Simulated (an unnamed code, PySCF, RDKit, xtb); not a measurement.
# Which structure has the formula CH5BeFSi?, part 2 of 2

Given the formula CH5BeFSi and nothing else, which arrangement of the atoms is the most stable in the gas at 400 K, and what are its properties?

xtb, the unnamed code and PySCF; isolated molecules.

### 11 Putting it together

Energies in kcal/mol from c107a; G adds the thermal terms to the CCSD(T)/def2-TZVP energy.

| label | SMILES | spin | B3LYP-D3(BJ)/def2-SVP | HF/def2-TZVP | MP2/def2-TZVP | CCSD(T)/def2-TZVP | G | share at equilibrium | T1 |
| --- | --- | --- | --- | --- | --- | --- | --- | --- | --- |
| c107a | [F][Be][CH2][SiH3] | singlet | 0.0 | 0.0 | 0.0 | 0.0 | 0.0 | 99.9 % | 0.012 |
| c795a | C[SiH2][Be][F] | singlet | 5.6 | 4.8 | 6.2 | 4.3 | 5.6 | 0.1 % | 0.013 |
| c809a | [BeH][CH2][SiH2]F | singlet | 23.4 | 15.9 | 18.5 | 18.3 | 17.1 | < 0.1 % | 0.011 |

Lowest found: c107a, `[F][Be][CH2][SiH3]`, a singlet of point group Cs. Bond lengths: C1–Be2 1.661 Å, Be2–F3 1.388 Å, C1–Si4 1.882 Å, C1–H5 1.107 Å, C1–H6 1.107 Å, Si4–H7 1.495 Å, Si4–H8 1.494 Å, Si4–H9 1.495 Å. Some angles: C1–Be2–F3 179.9°, Be2–C1–Si4 115.6°, Be2–C1–H5 108.9°, Be2–C1–H6 108.9°, Si4–C1–H5 108.3°, Si4–C1–H6 108.3°, C1–Si4–H7 110.3°, C1–Si4–H8 112.4°, C1–Si4–H9 110.3°, H5–C1–H6 106.6°.

```xyz
9

C    -0.2162    1.1365    1.5314
Be   -1.3666    1.1881    2.7278
F    -2.3292    1.2332    3.7273
Si    1.0530   -0.2441    1.6844
H    -0.7214    1.0360    0.5520
H     0.3233    2.1026    1.5111
H     1.7954   -0.1262    2.9763
H     2.0538   -0.2219    0.5751
H     0.3756   -1.5763    1.6664
```

### 12 Density, orbitals and dipole (PBE0/def2-TZVPD)

input.yaml

```yaml
crystal:
  periodic: [false, false, false]
  atoms:
    - {symbol: C, position_ang: [-0.216165, 1.136543, 1.531391]}
    - {symbol: Be, position_ang: [-1.366555, 1.188058, 2.727774]}
    - {symbol: F, position_ang: [-2.329204, 1.233212, 3.727327]}
    - {symbol: Si, position_ang: [1.052953, -0.244090, 1.684441]}
    - {symbol: H, position_ang: [-0.721353, 1.035972, 0.551996]}
    - {symbol: H, position_ang: [0.323259, 2.102557, 1.511149]}
    - {symbol: H, position_ang: [1.795375, -0.126215, 2.976284]}
    - {symbol: H, position_ang: [2.053835, -0.221908, 0.575114]}
    - {symbol: H, position_ang: [0.375569, -1.576279, 1.666432]}
basis:
  gaussian: {orbitals: def2-TZVPD}
total_charge: 0
magnetization: {spin_polarized: false}
hamiltonian: {xc: pbe0}
output: {forces: true, orbitals: {seedname: orbitals}}
```

Launch:

```bash
$ dft run input.yaml --threads 1 --pin off --max-ram 2610MiB --events-out events.jsonl --progress --plain --runs-dir runs
```

Standard output (excerpt; [...] marks lines left out):

```text
Warning: RAYON_NUM_THREADS=1 ignored (pool sized by the plan → 1); use --threads N
Functional definition: PBE0
  name "PBE0"
[...]
1079 factors; their error is unknown
[...]
mean field -12110.58896703 eV, -445.0559356862 hartree, gradient 1.7e-5 eV, S^2 0.000000; 0 other end points of the search recorded, 0 dependent functions left out
[...]
reference -12110.58901573 eV, -445.0559374758 hartree; 19, 19 occupied and 168, 168 virtual orbitals, 1079 factors
Total energy: -12110.58901573 eV, -445.0559374758 hartree
Atom 0 at    -0.216165     1.136543     1.531391 Å, force     0.291815     0.046810    -0.369930 eV/Å
Atom 1 at    -1.366555     1.188058     2.727774 Å, force    -0.411602     0.007257     0.440757 eV/Å
Atom 2 at    -2.329204     1.233212     3.727327 Å, force     0.289242    -0.015105    -0.298917 eV/Å
Atom 3 at     1.052953    -0.244090     1.684441 Å, force    -0.122551     0.125780    -0.006458 eV/Å
Atom 4 at    -0.721353     1.035972     0.551996 Å, force     0.155952     0.024581     0.256364 eV/Å
Atom 5 at     0.323259     2.102557     1.511149 Å, force    -0.132570    -0.270087    -0.008550 eV/Å
Atom 6 at     1.795375    -0.126215     2.976284 Å, force    -0.047589    -0.006260    -0.085099 eV/Å
Atom 7 at     2.053835    -0.221908     0.575114 Å, force    -0.066626    -0.000211     0.072224 eV/Å
Atom 8 at     0.375569    -1.576279     1.666432 Å, force     0.043929     0.087233    -0.000392 eV/Å
Dipole moment:     0.091426     0.137881    -0.253229 e Å
```

Wall time 8.4 s (1 thread of Arm Neoverse V1, shared host).

### 13 Frequencies after a tight-binding relaxation (GFN2-xTB)

start.xyz

```xyz
9
c107a
C     -0.216165     1.136543     1.531391
Be    -1.366555     1.188058     2.727774
F     -2.329204     1.233212     3.727327
Si     1.052953    -0.244090     1.684441
H     -0.721353     1.035972     0.551996
H      0.323259     2.102557     1.511149
H      1.795375    -0.126215     2.976284
H      2.053835    -0.221908     0.575114
H      0.375569    -1.576279     1.666432
```

Launch:

```bash
$ xtb start.xyz --gfn 2 --ohess tight
```

Standard output (excerpt; [...] marks lines left out):

```text
* xtb version 6.7.1
[...]
          :  # basis functions                  27          :
[...]
          :  # electrons                        22          :
[...]
          :  Hamiltonian                  GFN2-xTB          :
[...]
          :  net charge                          0          :
          :  unpaired electrons                  0          :
[...]
   *** convergence criteria satisfied after 19 iterations ***
[...]
   *** GEOMETRY OPTIMIZATION CONVERGED AFTER 6 ITERATIONS ***
[...]
   *** convergence criteria satisfied after 3 iterations ***
[...]
         ::                     SUMMARY                     ::
         :::::::::::::::::::::::::::::::::::::::::::::::::::::
         :: total energy             -11.868992940313 Eh    ::
         :: gradient norm              0.000196089465 Eh/a0 ::
         :: HOMO-LUMO gap              5.483424815945 eV    ::
         ::.................................................::
         :: SCC energy               -11.971598190239 Eh    ::
         :: -> isotropic ES           -0.009838761272 Eh    ::
         :: -> anisotropic ES          0.005402228542 Eh    ::
         :: -> anisotropic XC          0.001888895229 Eh    ::
         :: -> dispersion             -0.003998400634 Eh    ::
         :: repulsion energy           0.102605249926 Eh    ::
         :: add. restraining           0.000000000000 Eh    ::
         :: total charge               0.000000000000 e     ::
         :::::::::::::::::::::::::::::::::::::::::::::::::::::
[...]
        11        2.0000           -0.3875229             -10.5450 (HOMO)
        12                         -0.1860107              -5.0616 (LUMO)
[...]
molecular dipole:
                 x           y           z       tot (Debye)
 q only:        0.359       0.011      -0.407
   full:        0.228       0.151      -0.420       1.273
molecular quadrupole (traceless):
[...]
          | TOTAL ENERGY              -11.868992940307 Eh   |
          | TOTAL ENTHALPY            -11.808452317800 Eh   |
          | TOTAL FREE ENERGY         -11.846240024195 Eh   |
          | GRADIENT NORM               0.000196077497 Eh/α |
[...]
```

### 14 Electronic excitations (TD-CAM-B3LYP/def2-SVPD)

An in-house driver calls PySCF's response routines at TD-CAM-B3LYP/def2-SVPD; it has no typed input.

Standard output:

```text
coarse grid: 7960 points
cycle   1  E = -444.9040419229  dE =  8.774e-03  |g| = 5.909e-01  |ddm| = 3.284e+00
cycle   2  E = -444.8675078601  dE =  3.653e-02  |g| = 8.196e-01  |ddm| = 1.026e+00
cycle   3  E = -444.9758128895  dE = -1.083e-01  |g| = 5.220e-02  |ddm| = 5.036e-01
cycle   4  E = -444.9763818513  dE = -5.690e-04  |g| = 3.032e-02  |ddm| = 9.847e-02
cycle   5  E = -444.9766243910  dE = -2.425e-04  |g| = 3.318e-03  |ddm| = 3.995e-02
cycle   6  E = -444.9766288656  dE = -4.475e-06  |g| = 7.490e-04  |ddm| = 6.905e-03
final grid: 72632 points
cycle   7  E = -445.0258216657  dE = -4.148e-05  |g| = 3.108e-03  |ddm| = 3.057e-02
cycle   8  E = -445.0258216461  dE =  1.958e-08  |g| = 3.402e-03  |ddm| = 5.924e-03
cycle   9  E = -445.0258238531  dE = -2.207e-06  |g| = 3.095e-04  |ddm| = 2.553e-03
cycle  10  E = -445.0258238622  dE = -9.045e-09  |g| = 2.300e-04  |ddm| = 4.427e-04
cycle  11  E = -445.0258238733  dE = -1.107e-08  |g| = 2.287e-05  |ddm| = 2.096e-04
cycle  12  E = -445.0258238734  dE = -1.777e-10  |g| = 5.394e-06  |ddm| = 3.851e-05
converged SCF energy = -445.0258238734

Static polarisability (au): isotropic 53.972, principal 48.343 51.108 62.465

Singlet excitations
state   eV       nm        f      main configurations
  1   7.4144    167.2   0.04678   H->L 0.86
  2   7.8802    157.3   0.16560   H->L+1 0.79
  3   7.9102    156.7   0.01447   H->L+2 0.72, H->L+5 0.17
  4   8.0865    153.3   0.03790   H-1->L 0.72, H-1->L+1 0.18
  5   8.2780    149.8   0.02089   H-2->L 0.60, H-2->L+1 0.25
  6   8.5121    145.7   0.10104   H-1->L+1 0.63, H-1->L 0.15, H-1->L+6 0.13
  7   8.6001    144.2   0.00171   H-1->L+2 0.58, H-1->L+5 0.22
  8   8.7373    141.9   0.05449   H->L+3 0.47, H->L+4 0.30, H->L+6 0.09

Triplet excitations (Tamm-Dancoff, eV): 6.9998 7.1580 7.3513
```

The roots found:

```csv
excited state,energy (eV),strength
1,7.414,0.0468
2,7.880,0.1656
3,7.910,0.0145
4,8.086,0.0379
5,8.278,0.0209
6,8.512,0.1010
7,8.600,0.0017
8,8.737,0.0545
```

### 15 NMR shieldings (GIAO PBE0/pcSseg-1)

An in-house driver calls PySCF's response routines at GIAO PBE0/pcSseg-1; it has no typed input.

Standard output:

```text
coarse grid: 7960 points
cycle   1  E = -444.8573505267  dE = -2.069e-04  |g| = 6.511e-01  |ddm| = 2.532e+00
cycle   2  E = -444.7582269309  dE =  9.912e-02  |g| = 1.034e+00  |ddm| = 9.213e-01
cycle   3  E = -444.9351416795  dE = -1.769e-01  |g| = 8.379e-02  |ddm| = 5.644e-01
cycle   4  E = -444.9364369134  dE = -1.295e-03  |g| = 3.188e-02  |ddm| = 7.703e-02
cycle   5  E = -444.9366842191  dE = -2.473e-04  |g| = 3.375e-03  |ddm| = 2.648e-02
cycle   6  E = -444.9366869149  dE = -2.696e-06  |g| = 6.144e-04  |ddm| = 4.285e-03
final grid: 72632 points
cycle   7  E = -444.9533889855  dE = -5.303e-05  |g| = 6.449e-03  |ddm| = 1.298e-02
cycle   8  E = -444.9533828593  dE =  6.126e-06  |g| = 8.474e-03  |ddm| = 9.701e-03
cycle   9  E = -444.9533976381  dE = -1.478e-05  |g| = 4.473e-04  |ddm| = 5.430e-03
cycle  10  E = -444.9533976528  dE = -1.474e-08  |g| = 2.733e-04  |ddm| = 3.677e-04
cycle  11  E = -444.9533976670  dE = -1.417e-08  |g| = 4.889e-05  |ddm| = 2.050e-04
cycle  12  E = -444.9533976675  dE = -4.766e-10  |g| = 7.431e-06  |ddm| = 4.164e-05
converged SCF energy = -444.9533976675

GIAO shielding tensors (ppm)
atom      isotropic    diamagn.    paramagn.     s11        s22        s33       span
  0 C      210.274     256.817     -46.543    202.501    211.998    216.322     13.821
  1 Be      99.725     143.569     -43.845     67.282     70.267    161.625     94.343
  2 F      322.243     472.976    -150.733    241.820    245.024    479.885    238.065
  3 Si     421.490     878.810    -457.320    390.864    402.219    471.387     80.523
  4 H       32.040      32.878      -0.838     26.857     28.823     40.442     13.585
  5 H       32.041      29.487       2.554     26.856     28.824     40.442     13.585
  6 H       27.287      27.930      -0.642     24.066     25.543     32.253      8.187
  7 H       27.139      28.476      -1.337     23.719     25.052     32.645      8.926
  8 H       27.287      28.621      -1.334     24.068     25.539     32.254      8.186
```

Isotropic shieldings, averaged over atoms that the bond graph makes equivalent (absolute, not shifts):

```
     atoms  shielding (ppm)
        C1            210.3
       Be2             99.7
        F3            322.2
       Si4            421.5
    H5, H6            32.04
H7, H8, H9            27.24
```

### 16 The cation at the same geometry (PBE0/def2-TZVPD)

Edit input.yaml of step 12 so:

```diff
@@ -14,5 +14,4 @@
   gaussian: {orbitals: def2-TZVPD}
-total_charge: 0
-magnetization: {spin_polarized: false}
+total_charge: 1
+magnetization: {spin_polarized: true, initial_magnetization: 1}
 hamiltonian: {xc: pbe0}
-output: {forces: true, orbitals: {seedname: orbitals}}
```

Launch:

```bash
$ dft run input.yaml --threads 1 --pin off --max-ram 2610MiB --events-out events.jsonl --progress --plain --runs-dir runs
```

Standard output:

```text
Warning: RAYON_NUM_THREADS=1 ignored (pool sized by the plan → 1); use --threads N
Functional definition: PBE0
  name "PBE0"
  parameter a = 0.25
  parameter kappa = 0.804
  parameter beta = 0.06672455060314922
  exchange = (1 - a)*pbe_x(kappa = kappa, mu = beta*pi^2/3) + a*exact_x
  correlation = pbe_c(beta = beta)
1079 factors; their error is unknown
mean field evaluation 1: about -12082.6371 eV, gradient 6.7e1 eV
mean field evaluation 2: about -12030.6033 eV, gradient 1.2e2 eV
mean field evaluation 4: about -12098.2811 eV, gradient 1.3e1 eV
mean field evaluation 8: about -12099.6874 eV, gradient 8.2e-1 eV
mean field evaluation 16: about -12099.7088 eV, gradient 9.6e-3 eV
mean field evaluation 32: about -12099.5490 eV, gradient 1.2e0 eV
mean field -12099.70880781 eV, -444.6560972100 hartree, gradient 8.2e-6 eV, S^2 0.761147; 4 other end points of the search recorded, 0 dependent functions left out
reference -12099.70885590 eV, -444.6560989770 hartree; 19, 18 occupied and 168, 169 virtual orbitals, 1079 factors
Total energy: -12099.70885590 eV, -444.6560989770 hartree
```

Run time: 22 s. Hardware: 1 thread of Arm Neoverse V1, shared host.

Difference from the parent: 10.88 eV.

### 17 The anion at the same geometry (PBE0/def2-TZVPD)

Edit input.yaml of step 16 so:

```diff
@@ -1 +1,3 @@
+basis:
+  gaussian: {orbitals: def2-TZVPD}
 crystal:
@@ -12,6 +14,5 @@
     - {symbol: H, position_ang: [0.375569, -1.576279, 1.666432]}
-basis:
-  gaussian: {orbitals: def2-TZVPD}
-total_charge: 1
+total_charge: -1
 magnetization: {spin_polarized: true, initial_magnetization: 1}
-hamiltonian: {xc: pbe0}
+hamiltonian: {xc: {name: PBE0}}
+scf: {lower_state_search: off}
```

Launch:

```bash
$ dft run input.yaml --threads 1 --pin off --max-ram 2610MiB --events-out events.jsonl --progress --plain --runs-dir runs
```

Standard output (excerpt; [...] marks lines left out):

```text
Warning: RAYON_NUM_THREADS=1 ignored (pool sized by the plan → 1); use --threads N
Functional definition: PBE0
  name "PBE0"
[...]
1079 factors; their error is unknown
[...]
mean field -12110.02547451 eV, -445.0352277181 hartree, gradient 3.2e-6 eV, S^2 0.750354; 0 other end points of the search recorded, 0 dependent functions left out
reference -12110.02552228 eV, -445.0352294738 hartree; 20, 19 occupied and 167, 168 virtual orbitals, 1079 factors
Total energy: -12110.02552228 eV, -445.0352294738 hartree
Checks for a lower state left out: stability, starts, cluster_reference, orbital_swaps, neighbouring_geometries, increment
```

It took 9.6 s on 1 thread of Arm Neoverse V1, shared host.

Parent less the species with the added electron: -0.56 eV. The extra electron isn't bound at this geometry, so the number measures the basis, not the molecule.

### 18 The triplet at the same geometry (PBE0/def2-TZVPD)

input.yaml

```yaml
crystal:
  periodic: [false, false, false]
  atoms:
    - symbol: C
      position_ang: [-0.216165, 1.136543, 1.531391]
    - symbol: Be
      position_ang: [-1.366555, 1.188058, 2.727774]
    - symbol: F
      position_ang: [-2.329204, 1.233212, 3.727327]
    - symbol: Si
      position_ang: [1.052953, -0.244090, 1.684441]
    - symbol: H
      position_ang: [-0.721353, 1.035972, 0.551996]
    - symbol: H
      position_ang: [0.323259, 2.102557, 1.511149]
    - symbol: H
      position_ang: [1.795375, -0.126215, 2.976284]
    - symbol: H
      position_ang: [2.053835, -0.221908, 0.575114]
    - symbol: H
      position_ang: [0.375569, -1.576279, 1.666432]
basis:
  gaussian: {orbitals: def2-TZVPD}
magnetization: {spin_polarized: true, initial_magnetization: 2}
hamiltonian: {xc: {name: PBE0}}
```

Launch:

```bash
$ dft run input.yaml --threads 1 --pin off --max-ram 2610MiB --events-out events.jsonl --progress --plain --runs-dir runs
```

Standard output:

```text
Warning: RAYON_NUM_THREADS=1 ignored (pool sized by the plan → 1); use --threads N
Functional definition: PBE0
  name "PBE0"
  parameter a = 0.25
  parameter kappa = 0.804
  parameter beta = 0.06672455060314922
  exchange = (1 - a)*pbe_x(kappa = kappa, mu = beta*pi^2/3) + a*exact_x
  correlation = pbe_c(beta = beta)
1079 factors; their error is unknown
mean field evaluation 1: about -12094.0775 eV, gradient 4.6e1 eV
mean field evaluation 2: about -12072.8353 eV, gradient 7.5e1 eV
mean field evaluation 4: about -12102.4113 eV, gradient 1.3e1 eV
mean field evaluation 8: about -12103.7490 eV, gradient 9.1e-1 eV
mean field evaluation 16: about -12103.7868 eV, gradient 2.2e-2 eV
mean field evaluation 32: about -12103.7868 eV, gradient 8.3e-5 eV
mean field evaluation 64: about -12103.7759 eV, gradient 4.9e-1 eV
mean field -12103.78684834 eV, -444.8059624350 hartree, gradient 6.7e-6 eV, S^2 2.008547; 8 other end points of the search recorded, 0 dependent functions left out
reference -12103.78689674 eV, -444.8059642138 hartree; 20, 18 occupied and 167, 169 virtual orbitals, 1079 factors
Total energy: -12103.78689674 eV, -444.8059642138 hartree
```

Wall time 60 s (1 thread of Arm Neoverse V1, shared host); peak memory 0.62 GiB.

It lies 6.80 eV above the singlet.

### 19 Stability of the closed-shell solution (PBE0/def2-SVP)

input.py

```python
from pyscf import gto, dft

system = gto.M(
    atom='''
C   -0.216165   1.136543   1.531391
Be  -1.366555   1.188058   2.727774
F   -2.329204   1.233212   3.727327
Si   1.052953  -0.244090   1.684441
H   -0.721353   1.035972   0.551996
H    0.323259   2.102557   1.511149
H    1.795375  -0.126215   2.976284
H    2.053835  -0.221908   0.575114
H    0.375569  -1.576279   1.666432
''',
    verbose=3,
    max_memory=1860,
    basis='def2-svp',
    charge=0,
    spin=0,
)

ks = dft.RKS(system)
ks.xc = 'pbe0'
ks = ks.density_fit(auxbasis='def2-universal-jkfit')
ks.max_cycle = 100
ks.grids.level = 3
ks.kernel()
if not ks.converged:
    ks = ks.newton().run(ks.mo_coeff, ks.mo_occ)

energy = ks.e_tot
print('Final energy', energy)
mo_i, mo_e, stable_i, stable_e = ks.stability(internal=True, external=True, return_status=True)
print('stable: internal', stable_i, 'external', stable_e)
```

Launch:

```bash
$ OMP_NUM_THREADS=1 python input.py
```

Standard output:

```text
converged SCF energy = -444.76697586417
Final energy -444.76697586417026
<class 'pyscf.df.df_jk.DFRKS'> wavefunction is stable in the internal stability analysis
<class 'pyscf.df.df_jk.DFRKS'> wavefunction is stable in the real -> complex stability analysis
<class 'pyscf.df.df_jk.DFRKS'> wavefunction is stable in the RHF/RKS -> UHF/UKS stability analysis
stable: internal True external True
```

### 20 What came out

What follows sums up all 2 parts.

| quantity | value |
| --- | --- |
| lowest structure found | [F][Be][CH2][SiH3], singlet, Cs |
| next finalist | C[SiH2][Be][F], singlet, 5.6 kcal/mol higher in G |
| share at equilibrium, among the finalists | 99.9 % |
| funnel | 19 starts, 17 minima at GFN2-xTB, 13 screening runs, 3 relaxed, 3 ranked |
| harmonic wavenumbers, lowest and highest (B3LYP-D3(BJ)/def2-SVP) | 105 and 3076 cm⁻¹ |
| rotational constants, same geometry | 0.6102, 0.07143, 0.06622 cm⁻¹ |
| dipole moment (PBE0/def2-TZVPD) | 1.45 D |
| HOMO energy (PBE0/def2-TZVPD) | -8.70 eV |
| LUMO energy (PBE0/def2-TZVPD) | -0.45 eV |
| HOMO–LUMO gap (PBE0/def2-TZVPD) | 8.25 eV |
| lowest excitation (TD-CAM-B3LYP/def2-SVPD) | 7.41 eV (f = 0.047) |
| strongest of the states computed, same level | 7.88 eV (f = 0.166) |
| lowest triplet excitation, same level, Tamm-Dancoff | 7.00 eV |
| vertical ionisation energy | 10.88 eV |
| vertical electron affinity | -0.56 eV (unbound: the value depends on the basis) |
| vertical triplet less singlet | +6.80 eV |

In words: `[F][Be][CH2][SiH3]` comes out lowest. The margin of 5.6 kcal/mol over the next finalist is beyond the usual error of the last level; it says nothing of structures that weren't ranked. B3LYP-D3(BJ)/def2-SVP, HF/def2-TZVP and MP2/def2-TZVP already put its bonding pattern lowest among the structures in one piece. Lowest found is not proven lowest: the search is finite, and each finalist counts with one conformer. Patterns outside the rules of the enumeration were met only by chance.
